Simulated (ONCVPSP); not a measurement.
# An ONCV potential for Zn, from input to tests

Aim: build the potential from the settings below, then test how well it stands in for the atom: other configurations, scattering, ghost states and the plane-wave cutoff that it needs.

Program: ONCVPSP 4.0.1. Reference atom: PBE, scalar-relativistic, spherical and spin-unpolarised. All values are calculated.

2 further runs of the same task are left out: 2 set aside as unsound or not needed.

### Step 1. The atom and the settings

The settings as typed:

- element: zinc (Zn, Z = 30)
- type: optimised norm-conserving Vanderbilt (ONCV)
- frozen core: [Ne]
- valence charge: 20
- reference configuration: 3s2 3p6 3d10 4s1 (charge +1)
- partial waves: 3s+4s: rc 1.20 bohr, ncon 5, nbas 9, qcut 10.1 1/bohr, 2 projectors; 3p: rc 0.70 bohr, ncon 4, nbas 7, qcut 12.7 1/bohr, 2 projectors, debl 0.5 Ha; 3d: rc 1.45 bohr, ncon 3, nbas 8, qcut 12.7 1/bohr, 2 projectors, debl 2.1 Ha
- local potential: polynomial inside 0.50 bohr (lpopt 5, dvloc0 0 Ha)
- core correction: Teter function, fcfact 2.25, rcfact 1.52

### Step 2. The generation run

Contents of Zn.dat:

```
# ATOM AND REFERENCE CONFIGURATION
# atsym  z   nc   nv     iexc    psfile
  Zn 30.00    3    4        4      upf
#
#   n    l    f
    1    0    2.00
    2    0    2.00
    2    1    6.00
    3    0    2.00
    3    1    6.00
    3    2   10.00
    4    0    1.00
#
# PSEUDOPOTENTIAL AND OPTIMIZATION
# lmax
    2
#
#   l,   rc,      ep,       ncon, nbas, qcut
    0    1.20    0.00    5    9   10.10
    1    0.70    0.00    4    7   12.70
    2    1.45    0.00    3    8   12.70
#
# LOCAL POTENTIAL
# lloc, lpopt,  rc(5),   dvloc0
    4    5    0.50    0.00
#
# VANDERBILT-KLEINMAN-BYLANDER PROJECTORs
# l, nproj, debl
    0    2    2.20
    1    2    0.50
    2    2    2.10
#
# MODEL CORE CHARGE
# icmod, fcfact, rcfact
    3    2.25    1.52
#
# LOG DERIVATIVE ANALYSIS
# epsh1, epsh2, depsh
   -7.00    5.00    0.04
#
# OUTPUT GRID
# rlmax, drl
    6.00    0.01
#
# TEST CONFIGURATIONS
# ncnf
    4
# nvcnf
#   n    l    f
    4
    3    0    2.00
    3    1    6.00
    3    2   10.00
    4    0    2.00
#
    4
    3    0    2.00
    3    1    6.00
    3    2   10.00
    4    0    0.00
#
    4
    3    0    2.00
    3    1    6.00
    3    2    9.00
    4    0    0.00
#
    4
    3    0    2.00
    3    1    6.00
    3    2    9.00
    4    0    2.00
#
```

Run with:

```
$ oncvpsp.x < Zn.dat > Zn.out
```

Output in Zn.out (without the consistency checks and plot data):

```text
ONCVPSP  (Optimized Norm-Conservinng Vanderbilt PSeudopotential)
scalar-relativistic version 4.0.1

#   n    l    f        energy (Ha)
    1    0    2.00    -3.5042135E+02
    2    0    2.00    -4.2917341E+01
    2    1    6.00    -3.7247401E+01
    3    0    2.00    -5.1044980E+00
    3    1    6.00    -3.4208108E+00
    3    2   10.00    -7.2618666E-01
    4    0    1.00    -5.1441851E-01

Reference configufation results
  iterations    28
  all-electron total energy (Ha)   -1.79565534D+03

Begin loop to  construct optimized pseudo wave functions
and semi-local pseudopoentials for all angular momenta

Calculating optimized projector #   1

 for l=   0

    Fraction of norm inside rc  0.960752
    Optimizing pswf for qcut=  10.10 a_B^-1,  ecut=  51.03 Ha
    Residual kinetic energy error=  4.29D-05 Ha

    Energy error per electron        Cutoff
         Ha          eV             Ha
         0.01000     0.27211       28.69
         0.00100     0.02721       39.63
         0.00010     0.00272       47.59
         0.00001     0.00027      137.06

Calculating optimized projector #   2

 for l=   0

    Fraction of norm inside rc  0.053736
    Optimizing pswf for qcut=  10.10 a_B^-1,  ecut=  51.03 Ha
    Residual kinetic energy error=  2.09D-05 Ha

    Energy error per electron        Cutoff
         Ha          eV             Ha
         0.01000     0.27211       11.42
         0.00100     0.02721       34.47
         0.00010     0.00272       44.95
         0.00001     0.00027       66.36

WARNING wellstate: negative energy specified for n= 4 l=  1
WARNING scattering state with energy  0.25000000
WARNING will be used for the first projector

   Wellstate for l =  1  n =  5
     eigenvalue =   0.2500
     asymptotic potential =   0.7500
     half-point radius =  6.0142

Calculating optimized projector #   1

 for l=   1

    Fraction of norm inside rc  0.538231
    Optimizing pswf for qcut=  12.71 a_B^-1,  ecut=  80.80 Ha
    Residual kinetic energy error=  1.30D-03 Ha

    Energy error per electron        Cutoff
         Ha          eV             Ha
         0.01000     0.27211       37.72
         0.00100     0.02721       86.25
         0.00010     0.00272      268.59
         0.00001     0.00027      317.26

Calculating optimized projector #   2

 for l=   1

    Fraction of norm inside rc  0.014428
    Optimizing pswf for qcut=  12.71 a_B^-1,  ecut=  80.80 Ha
    Residual kinetic energy error=  5.36D-05 Ha

    Energy error per electron        Cutoff
         Ha          eV             Ha
         0.01000     0.27211       24.09
         0.00100     0.02721       35.07
         0.00010     0.00272       71.18
         0.00001     0.00027      159.91

   Wellstate for l =  2  n =  5
     eigenvalue =   1.3738
     asymptotic potential =   1.8738
     half-point radius =  3.7431

Calculating optimized projector #   1

 for l=   2

    Fraction of norm inside rc  0.872015
    Optimizing pswf for qcut=  12.69 a_B^-1,  ecut=  80.47 Ha
    Residual kinetic energy error=  5.91D-08 Ha

    Energy error per electron        Cutoff
         Ha          eV             Ha
         0.01000     0.27211       47.87
         0.00100     0.02721       56.54
         0.00010     0.00272       63.87
         0.00001     0.00027       69.56

Calculating optimized projector #   2

 for l=   2

    Fraction of norm inside rc  0.069262
    Optimizing pswf for qcut=  12.69 a_B^-1,  ecut=  80.47 Ha
    Residual kinetic energy error=  5.77D-08 Ha

    Energy error per electron        Cutoff
         Ha          eV             Ha
         0.01000     0.27211       43.10
         0.00100     0.02721       53.93
         0.00010     0.00272       62.57
         0.00001     0.00027       69.09

Construct Vanderbilt / Kleinmman-Bylander projectors

B matrix Hermiticity error, ll=   0
   1   2    6.2727E-04

  Orthonormal projector coefficients  3.3406E+01  3.5201E+00

B matrix Hermiticity error, ll=   1
   1   2   -3.5224E-04

  Orthonormal projector coefficients  2.4187E+01  4.6368E+00

B matrix Hermiticity error, ll=   2
   1   2   -2.0417E-04

  Orthonormal projector coefficients -1.0698E+01 -4.3331E+00

Model core correction analysis
  based on d2Exc/dn_idn_j

d2excae - all-electron derivatives

   -4.412061D-02   -4.098098D-02   -3.032137D-02   -2.355321D-03
   -4.098114D-02   -3.946218D-02   -2.994384D-02   -2.847801D-03
   -3.032170D-02   -2.994403D-02   -2.795757D-02   -8.003581D-03
   -2.354922D-03   -2.847008D-03   -8.001690D-03   -4.309122D-02

d2excps - pseudofunction derivatives with no core correction

   -5.505862D-02   -4.320999D-02   -2.977828D-02   -3.465626D-03
   -4.321204D-02   -4.126341D-02   -3.114594D-02   -3.130864D-03
   -2.977865D-02   -3.114608D-02   -2.888247D-02   -7.740349D-03
   -3.465705D-03   -3.130095D-03   -7.738454D-03   -4.313444D-02

rms 2nd derivative error    2.957326E-03

rmatch, rhocmatch    0.3486   71.5725

Teter function model core charge with specified parameters

d2excps - pseudofunction derivatives with core correction

   -4.203233D-02   -3.902748D-02   -2.888202D-02   -2.491153D-03
   -3.902748D-02   -3.850797D-02   -3.024465D-02   -2.838580D-03
   -2.888208D-02   -3.024474D-02   -2.853411D-02   -7.679958D-03
   -2.490755D-03   -2.837792D-03   -7.678062D-03   -4.306147D-02

rms 2nd derivative error    1.055029E-03

Pseudoatom total energy -219.428705

Diagnostic tests using Vanderbilt-Kleinman-Bylander pseudopotentials
  1 or more projectors used as specified by nproj input data

   l    rcore       rmatch      e in        delta e   norm test  slope test

   0   1.2024657   1.2389752  -5.1044980   0.0000082   1.0002502   1.0002262
   0   1.2024657   1.2389752  -0.5144185   0.0000081   1.0000483   1.0000388

   1   0.7018664   0.7231765  -3.4208108  -0.0001061   1.0002467   1.0003602
   1   0.7018664   0.7231765   0.2500000   0.0000662   1.0006121   1.0006121

   2   1.4561566   1.5003687  -0.7261867  -0.0000047   1.0001408   1.0001517
   2   1.4561566   1.5003687   1.3738134   0.0000134   1.0002333   1.0002333

 Testing for bound ghosts
   n   l    E NL Schr. Eq   E Basis Diag.   E Cutoff

   1   0       -5.104490       -5.104487    242.58
   2   0       -0.514410       -0.385035    242.58

   2   1       -3.420917       -3.409292    449.78

   3   2       -0.726191       -0.725498    162.74

 Testing for highly-localized positive-energy ghosts
       l    <radius>/rc     E Basis Diag.   E Cutoff

       0        0.586745       10.640045    242.58  WARNING - GHOST(+)

Test configuration 0

   n   l     f        eae           eps        diff
   1   0  2.0000 -350.42135238
   2   0  2.0000  -42.91734076
   2   1  6.0000  -37.24740084
   3   0  2.0000   -5.10449800   -5.10448977    8.23D-06
   3   1  6.0000   -3.42081080   -3.42091686   -1.06D-04
   3   2 10.0000   -0.72618666   -0.72619136   -4.71D-06
   4   0  1.0000   -0.51441851   -0.51441042    8.08D-06

    Total energies and differences
      AE_ref= -1.79565534D+03  AE_tst= -1.79565534D+03  dif=  0.00D+00
      PS_ref= -2.19428705D+02  PS_tst= -2.19428705D+02  dif=  1.23D-11
      PSP excitation error= -1.23D-11

Test configuration 1

   n   l     f        eae           eps        diff
   1   0  2.0000 -350.06445616
   2   0  2.0000  -42.56792348
   2   1  6.0000  -36.89736575
   3   0  2.0000   -4.74920109   -4.74881306    3.88D-04
   3   1  6.0000   -3.06498485   -3.06508330   -9.84D-05
   3   2 10.0000   -0.37265387   -0.37209240    5.61D-04
   4   0  2.0000   -0.21971926   -0.21981815   -9.89D-05

    Total energies and differences
      AE_ref= -1.79565534D+03  AE_tst= -1.79601874D+03  dif= -3.63D-01
      PS_ref= -2.19428705D+02  PS_tst= -2.19792201D+02  dif= -3.63D-01
      PSP excitation error=  9.49D-05

Test configuration 2

   n   l     f        eae           eps        diff
   1   0  2.0000 -350.83756540
   2   0  2.0000  -43.32207430
   2   1  6.0000  -37.65307431
   3   0  2.0000   -5.51656336   -5.51743251   -8.69D-04
   3   1  6.0000   -3.83325218   -3.83360241   -3.50D-04
   3   2 10.0000   -1.13393886   -1.13484726   -9.08D-04

    Total energies and differences
      AE_ref= -1.79565534D+03  AE_tst= -1.79497759D+03  dif=  6.78D-01
      PS_ref= -2.19428705D+02  PS_tst= -2.18750992D+02  dif=  6.78D-01
      PSP excitation error=  3.89D-05

Test configuration 3

   n   l     f        eae           eps        diff
   1   0  2.0000 -351.62881192
   2   0  2.0000  -44.13272502
   2   1  6.0000  -38.46184034
   3   0  2.0000   -6.28704514   -6.28704869   -3.54D-06
   3   1  6.0000   -4.59603184   -4.59570589    3.26D-04
   3   2  9.0000   -1.86385530   -1.85918575    4.67D-03

    Total energies and differences
      AE_ref= -1.79565534D+03  AE_tst= -1.79348800D+03  dif=  2.17D+00
      PS_ref= -2.19428705D+02  PS_tst= -2.17262492D+02  dif=  2.17D+00
      PSP excitation error=  1.13D-03

Test configuration 4

   n   l     f        eae           eps        diff
   1   0  2.0000 -350.70343640
   2   0  2.0000  -43.23045510
   2   1  6.0000  -37.55765141
   3   0  2.0000   -5.37883190   -5.37578581    3.05D-03
   3   1  6.0000   -3.68830314   -3.68651419    1.79D-03
   3   2  9.0000   -0.96703055   -0.96071905    6.31D-03
   4   0  2.0000   -0.58404311   -0.58467200   -6.29D-04

    Total energies and differences
      AE_ref= -1.79565534D+03  AE_tst= -1.79536090D+03  dif=  2.94D-01
      PS_ref= -2.19428705D+02  PS_tst= -2.19137150D+02  dif=  2.92D-01
      PSP excitation error=  2.89D-03
```

It took 3.9 s on 1 thread, shared host.

The projector energies used in the p channel were -3.421, 0.250 Ha; the program set a typed value aside.

Partial waves on a coarse radial grid (AE all-electron, PS pseudo):

```
r (bohr)    3s AE   3s PS
   0.072  -0.0971  0.2162
   0.145  -0.7160  0.4310
   0.217  -0.4790  0.6337
   0.290   0.1126  0.8230
   0.362   0.6718  0.9850
   0.435   1.0704  1.1136
   0.507   1.2839  1.1969
   0.580   1.3533  1.2323
   0.652   1.3220  1.2192
   0.725   1.2299  1.1629
   0.798   1.1066  1.0722
   0.870   0.9741  0.9605
   0.942   0.8430  0.8392
   1.015   0.7187  0.7180
   1.088   0.6064  0.6062
   1.160   0.5088  0.5087
   1.232   0.4243  0.4242
   1.305   0.3511  0.3510
   1.378   0.2892  0.2891
   1.450   0.2380  0.2380
   1.522   0.1954  0.1953
   1.595   0.1595  0.1594
   1.668   0.1299  0.1298
   1.740   0.1059  0.1058
   1.812   0.0862  0.0861
   1.885   0.0698  0.0698
```

Densities times 4π (e/bohr³); a dash where the program caps the true core:

```
r (bohr)  pseudo valence  true core  model core
   0.072           21.37          –       151.9
   0.217           42.13          –       93.91
   0.362           71.17      56.12       34.09
   0.507           80.72      3.736       6.327
   0.652           61.14     0.2348      0.3957
   0.798            34.4    0.01431   0.0001021
   0.942           16.76  0.0009149    0.001976
   1.088           7.955   5.77e-05   4.063e-05
   1.232           4.106  3.873e-06   7.255e-05
   1.378            2.29  2.112e-07   9.365e-06
   1.522           1.375          0   4.731e-06
   1.668           0.866          0           0
   1.812          0.5744          0           0
```

### Step 3. The configuration tests of the same run

Energies count from the reference configuration 3s2 3p6 3d10 4s1; the error is all-electron less pseudo.

| valence configuration | charge | ΔE all-electron (eV) | error AE − PS (meV) |
| --- | --- | --- | --- |
| 3s2 3p6 3d10 4s2 | 0 | -9.889 | +2.6 |
| 3s2 3p6 3d10 4s0 | +2 | 18.443 | +1.1 |
| 3s2 3p6 3d9 4s0 | +3 | 58.976 | +31 |
| 3s2 3p6 3d9 4s2 | +1 | 8.012 | +79 |

### Step 4. Does it scatter like the atom?

Taken from the files of the generation run. The phase is arctan(r·R′/R) of the radial function R, unwrapped, with energies in Ha. A pole is an energy at which the radial function vanishes at the test radius. The pseudo phase is shifted by a multiple of π to meet the all-electron one at the reference energy. Levels narrower than the energy grid can be missing from the poles. The last column is the largest difference on the grid between −0.5 and +0.5 Ha.

| channel | radius (bohr) | reference (Ha) | poles AE | poles PS | window around the reference with phases within 0.05 rad (Ha) | largest difference near zero (rad) |
| --- | --- | --- | --- | --- | --- | --- |
| s | 1.22 | -0.51 | -4.54 | -4.54 | the whole range | 0.000 |
| p | 0.71 | -3.42 | none | none | the whole range | 0.000 |
| d | 1.47 | -0.73 | -0.29 | -0.29 | the whole range | 0.000 |

Phases (rad) along the scan:

```
E (Ha)    d AE    d PS    s AE    s PS
 -6.96   1.346   1.346   1.018   1.018
 -6.32   1.331   1.331   0.706   0.706
 -5.68   1.314   1.314  -0.502  -0.502
 -5.04   1.293   1.292  -1.372  -1.372
 -4.40   1.265   1.265  -1.604  -1.604
 -3.76   1.228   1.227  -1.714  -1.714
 -3.12   1.173   1.172  -1.791  -1.791
 -2.48   1.079   1.078  -1.860  -1.860
 -1.84   0.866   0.865  -1.934  -1.934
 -1.20  -0.025  -0.026  -2.023  -2.023
 -0.56  -1.379  -1.379  -2.144  -2.144
  0.08  -1.732  -1.732  -2.325  -2.325
  0.72  -1.954  -1.954  -2.613  -2.613
  1.36  -2.258  -2.258  -3.052  -3.053
  2.00  -2.879  -2.880  -3.548  -3.550
  2.64  -3.726  -3.730  -3.922  -3.926
  3.28  -4.181  -4.185  -4.156  -4.160
  3.92  -4.388  -4.393  -4.302  -4.306
  4.56  -4.502  -4.508  -4.400  -4.404
```

### Step 5. Convergence and ghost test

Read off the output, the cutoffs (Ha) at which the residual kinetic energy of the hardest occupied pseudo-wave falls to 1 and 0.1 mHa per electron: 86 Ha and 269 Ha.

The program's own ghost test: no bound ghost flagged; GHOST(+) flagged for s at 289.5 eV.

Cutoff (Ha) at which the first wave of each channel reaches a given error (Ha per electron):

```
  error      s      p     d
1.0e-02   28.7   37.7  47.9
3.2e-03   34.7   64.8  52.4
1.0e-03   39.6   86.3  56.5
3.2e-04   43.7  216.5  60.7
1.0e-04   47.6  268.6  63.9
3.2e-05   60.7  295.3  66.8
1.0e-05  137.1  317.3  69.6
```

### Step 6. Summary of results

| quantity | value |
| --- | --- |
| cutoffs for 1 and 0.1 mHa per electron, occupied waves | 86 Ha and 269 Ha |
| bound ghosts | none found |
| GHOST(+) flags | s at 290 eV |
| largest test error (AE − PS) | +79 meV, for 3s2 3p6 3d9 4s2 |
| largest phase difference near zero energy, channels read | 0.000 rad |
| rms error of d²Exc/dn², without and with the model core | 2.96 and 1.06 mHa |
| projector energies reset by the program | p: -3.421, 0.250 Ha |

By total energies transferability is fair: the largest error is 79 meV on 8.0 eV, for 3s2 3p6 3d9 4s2. The potential is very hard: the looser tolerance needs 86 Ha. The tighter tolerance needs 269 Ha, and converged work needs a cutoff nearer that. At the looser tolerance the 3p wave is the slowest; 3d needs 57 Ha. It is free of bound ghosts as far as tested. Near zero energy the phases of the channels with partial waves agree within 0.001 rad. The program also flags highly localised states, GHOST(+) (s). These are tests on the free atom; a crystal test is still owed.
